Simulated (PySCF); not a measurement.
# C4H11BO2: a tour of settings, part 3 of 3

PySCF 2.14.0. Atoms count from 0. The steps go on from the part before.

## 5. NMR shieldings: PBE0/pcSseg-1 in dichloromethane

Job settings and geometry (Å):

```
{"job": {"kind": "nmr", "xc": "PBE0", "basis": "pcSseg-1", "solvent": "dichloromethane", "pop": false}, "charge": 0, "multiplicity": 1}
O      2.072943     1.398589     0.564227
B      2.199023     0.584659    -0.533550
O      0.401013    -0.218354    -0.667270
C     -0.591497     0.807351    -0.678391
C     -1.811328     0.264568     0.086978
C     -1.425538    -1.186427     0.389251
C      0.097401    -1.099346     0.399857
H      2.300374     0.982680     1.394917
H      2.146337     1.149661    -1.564204
H      2.800007    -0.434131    -0.454060
H     -0.807135     1.022795    -1.726755
H     -0.182465     1.706028    -0.206065
H     -1.957482     0.821012     1.012388
H     -2.723163     0.332938    -0.501889
H     -1.751833    -1.845789    -0.415163
H     -1.830751    -1.548244     1.331233
H      0.452436    -0.686920     1.354469
H      0.602899    -2.044753     0.202369
```

With the program's defaults for keys left out, this is: GIAO PBE0/pcSseg-1 NMR shielding, non-relativistic, IEF-PCM dichloromethane.

Output:

```text
coarse grid: 14424 points
cycle   1  E = -333.7801271167  dE =  7.508e-01  |g| = 7.315e-01  |ddm| = 3.516e+00
cycle   2  E = -333.6943414617  dE =  8.579e-02  |g| = 1.019e+00  |ddm| = 1.564e+00
cycle   3  E = -333.8793184810  dE = -1.850e-01  |g| = 8.072e-02  |ddm| = 1.028e+00
cycle   4  E = -333.8805308753  dE = -1.212e-03  |g| = 2.613e-02  |ddm| = 6.923e-02
cycle   5  E = -333.8806849643  dE = -1.541e-04  |g| = 8.043e-03  |ddm| = 2.465e-02
cycle   6  E = -333.8806981439  dE = -1.318e-05  |g| = 2.268e-03  |ddm| = 7.070e-03
cycle   7  E = -333.8806990597  dE = -9.158e-07  |g| = 6.729e-04  |ddm| = 1.846e-03
final grid: 137552 points
cycle   8  E = -333.9427246086  dE = -4.816e-05  |g| = 1.211e-02  |ddm| = 2.849e-02
cycle   9  E = -333.9426991696  dE =  2.544e-05  |g| = 1.718e-02  |ddm| = 1.691e-02
cycle  10  E = -333.9427533482  dE = -5.418e-05  |g| = 1.505e-03  |ddm| = 1.006e-02
cycle  11  E = -333.9427538329  dE = -4.847e-07  |g| = 2.848e-04  |ddm| = 1.419e-03
cycle  12  E = -333.9427538472  dE = -1.433e-08  |g| = 1.085e-04  |ddm| = 2.920e-04
cycle  13  E = -333.9427538492  dE = -2.058e-09  |g| = 3.492e-05  |ddm| = 1.088e-04
cycle  14  E = -333.9427538495  dE = -2.028e-10  |g| = 7.810e-06  |ddm| = 2.906e-05
converged SCF energy = -333.9427538495

GIAO shielding tensors (ppm)
atom      isotropic    diamagn.    paramagn.     s11        s22        s33       span
  0 O      247.102     389.112    -142.011    156.249    237.950    347.106    190.856
  1 B       79.812     189.207    -109.395     63.317     65.455    110.665     47.348
  2 O      261.912     400.486    -138.575    184.946    252.052    348.737    163.791
  3 C      118.631     246.615    -127.984     70.474    113.181    172.238    101.764
  4 C      160.003     250.732     -90.729    131.714    173.416    174.878     43.164
  5 C      157.332     249.987     -92.655    132.089    166.238    173.670     41.581
  6 C      116.131     247.861    -131.730     71.233    114.481    162.680     91.447
  7 H       27.782      31.097      -3.314     21.326     24.396     37.624     16.298
  8 H       27.994      31.197      -3.204     24.916     27.382     31.683      6.767
  9 H       27.687      31.390      -3.703     24.316     27.510     31.237      6.921
 10 H       27.715      30.586      -2.871     22.419     26.380     34.345     11.926
 11 H       27.251      31.337      -4.086     22.080     28.411     31.261      9.182
 12 H       29.719      30.915      -1.195     24.943     27.707     36.508     11.565
 13 H       29.550      29.563      -0.013     25.014     26.599     37.037     12.023
 14 H       29.684      30.373      -0.689     24.872     27.204     36.975     12.103
 15 H       29.691      29.650       0.041     25.503     26.508     37.063     11.559
 16 H       28.266      32.731      -4.464     22.670     28.794     33.335     10.666
 17 H       27.691      30.726      -3.036     22.933     26.368     33.771     10.839
```

Wall time 21 s (1 thread of Intel Xeon Platinum 8488C, shared host); peak memory 0.92 GiB.

Key values: δ C3 70.3, C4 29.1, O0 96.1, O2 81.3, H10 3.96, H7 3.91 ppm (means over like atoms).

## 6. NMR shieldings: revPBE/MINI

Settings changed since step 5:

```diff
@@ -1,2 +1,2 @@
-{"job": {"kind": "nmr", "xc": "PBE0", "basis": "pcSseg-1", "solvent": "dichloromethane", "pop": false}, "charge": 0, "multiplicity": 1}
+{"job": {"kind": "nmr", "xc": "revPBE", "basis": "MINI", "pop": true}, "charge": 0, "multiplicity": 1}
 O      2.072943     1.398589     0.564227
```

With the program's defaults for keys left out, this is: GIAO revPBE/MINI NMR shielding, non-relativistic, gas phase.

Output:

```text
coarse grid: 14424 points
cycle   1  E = -331.5174105523  dE =  9.349e-01  |g| = 5.504e-01  |ddm| = 6.033e+00
cycle   2  E = -331.2728454102  dE =  2.446e-01  |g| = 1.101e+00  |ddm| = 2.396e+00
cycle   3  E = -331.6134161316  dE = -3.406e-01  |g| = 1.547e-01  |ddm| = 1.607e+00
cycle   4  E = -331.6199517335  dE = -6.536e-03  |g| = 6.178e-02  |ddm| = 3.228e-01
cycle   5  E = -331.6210506368  dE = -1.099e-03  |g| = 1.047e-02  |ddm| = 9.146e-02
cycle   6  E = -331.6210859064  dE = -3.527e-05  |g| = 2.793e-03  |ddm| = 1.957e-02
cycle   7  E = -331.6210886695  dE = -2.763e-06  |g| = 3.413e-04  |ddm| = 5.156e-03
final grid: 137552 points
cycle   8  E = -331.6372772592  dE = -1.046e-05  |g| = 9.669e-03  |ddm| = 3.645e-02
cycle   9  E = -331.6372603745  dE =  1.688e-05  |g| = 1.236e-02  |ddm| = 3.603e-02
cycle  10  E = -331.6373067391  dE = -4.636e-05  |g| = 1.853e-03  |ddm| = 2.006e-02
cycle  11  E = -331.6373078063  dE = -1.067e-06  |g| = 2.641e-04  |ddm| = 3.174e-03
cycle  12  E = -331.6373078277  dE = -2.142e-08  |g| = 8.484e-05  |ddm| = 5.448e-04
cycle  13  E = -331.6373078300  dE = -2.313e-09  |g| = 1.068e-05  |ddm| = 1.421e-04
cycle  14  E = -331.6373078300  dE = -4.638e-11  |g| = 8.329e-07  |ddm| = 2.254e-05
converged SCF energy = -331.6373078300

GIAO shielding tensors (ppm)
atom      isotropic    diamagn.    paramagn.     s11        s22        s33       span
  0 O      265.095     377.960    -112.865     70.728    271.191    453.365    382.637
  1 B      120.957     190.800     -69.843    104.391    117.568    140.912     36.521
  2 O      334.166     362.606     -28.440    224.930    355.075    422.494    197.564
  3 C      155.029     234.647     -79.619    118.807    146.338    199.940     81.133
  4 C      191.923     233.466     -41.543    168.126    201.367    206.275     38.149
  5 C      190.579     234.721     -44.142    169.836    198.080    203.822     33.986
  6 C      153.306     234.980     -81.674    119.246    147.525    193.148     73.901
  7 H       27.251      25.360       1.891     20.633     27.570     33.549     12.916
  8 H       26.805      29.178      -2.372     23.237     25.273     31.906      8.670
  9 H       27.011      29.104      -2.093     22.244     26.185     32.604     10.360
 10 H       27.054      26.113       0.941     20.319     25.515     35.328     15.009
 11 H       26.915      23.401       3.514     19.952     28.268     32.525     12.573
 12 H       28.878      25.295       3.583     22.962     26.172     37.499     14.537
 13 H       28.536      28.413       0.124     22.291     24.946     38.372     16.080
 14 H       28.530      26.928       1.602     22.165     25.374     38.050     15.884
 15 H       28.803      27.716       1.087     23.061     25.178     38.170     15.109
 16 H       28.491      23.625       4.866     21.449     29.074     34.950     13.501
 17 H       27.120      26.055       1.065     20.939     25.644     34.778     13.840
```

Run time: 7.4 s. Hardware: 1 thread of Intel Xeon Platinum 8488C, shared host.

Key values: δ C3 64.7, C4 27.6, O0 97.6, O2 28.5, H8 3.79, H7 3.45 ppm (means over like atoms).

## 7. Run by run: NMR shifts

Shifts (ppm) of some atoms, chosen among heavy atoms and hydrogens apart, means over like atoms, with basis size and wall time:

```csv
run,C3,C4,H8,H10,H7,O0,O2,functions,time
PBE0/pcSseg-1,69.0,28.5,4.05,3.92,3.15,95.1,76.8,174,28 s
PBE0/pcSseg-1 in dichloromethane,70.3,29.1,3.85,3.96,3.91,96.1,81.3,174,21 s
revPBE/MINI,64.7,27.6,3.79,3.30,3.45,97.6,28.5,46,7.4 s
```

## 8. Results

What follows sums up all 3 parts.

```
                                                               quantity                                            value
13C shifts against TMS (PBE0/pcSseg-1, means over atoms taken as alike)                                   69.0, 28.5 ppm
 1H shifts against TMS (PBE0/pcSseg-1, means over atoms taken as alike)                       4.05, 3.92, 3.15, 1.91 ppm
                                 17O shifts against H2O (PBE0/pcSseg-1)                                   95.1, 76.8 ppm
                            11B shifts against BF3·OEt2 (PBE0/pcSseg-1)                                         21.9 ppm
                                  surface potential, least and greatest                               -1.71 V and 1.80 V
                                        lowest singlet (PBE0/def2-SVPD)                      7.11 eV (174 nm), f = 0.001
                               brightest single state of those computed                      state 6, 8.16 eV, f = 0.031
                                                         lowest triplet                                          6.93 eV
                      largest coupling of the table (mPW1PW91/pcSseg-0)                         1J(C,H) C3–H10, 159.8 Hz
                                               range of the shift of O2                                 28.5 to 81.3 ppm
                                          property runs in this session  5, of which 0 failed and 1 gave unsound results
```

**Reading.** Single values in the summary come from the first run of each kind that ended normally (PBE0/pcSseg-1; PBE0/def2-SVPD; mPW1PW91/pcSseg-0), which need not be the best level. The most deshielded carbon is C3, C6 (mean) (sp3 CH2 bonded to O), at 69.0 ppm: deshielded by the electronegative neighbour. At PBE0/pcSseg-1: The largest span, 186 ppm, is at O0, where the paramagnetic term is -147 ppm. The lowest singlet, at 7.11 eV, is HOMO→LUMO 0.82, HOMO→LUMO+1 0.15 and is weak; of the 6 states computed, the strongest absorption comes from state 6 at 8.16 eV (the last computed, so partners may be missing). The lowest triplet lies 0.18 eV below the lowest singlet (triplets in Tamm-Dancoff, singlets in full TDDFT). States above −ε(HOMO) lie where TDDFT describes them poorly and they hang on the basis; the brightest is among them. In the run at mPW1PW91/pcSseg-0, the largest coupling of the table is C3–H10 (mean over like pairs), 159.8 Hz, of which the Fermi-contact term gives 158.2 Hz. Couplings across rotatable bonds belong to this one conformer; where others are populated, the observed values are averages. Among the atoms with a shift in every run: In ppm, O2 moves most: its shift spreads over 52.9 ppm, from 28.5 (revPBE/MINI) to 81.3 (PBE0/pcSseg-1 in dichloromethane). A minimal basis is unusable for shieldings, so that end is no result. Couplings from bases without tight functions are rough.
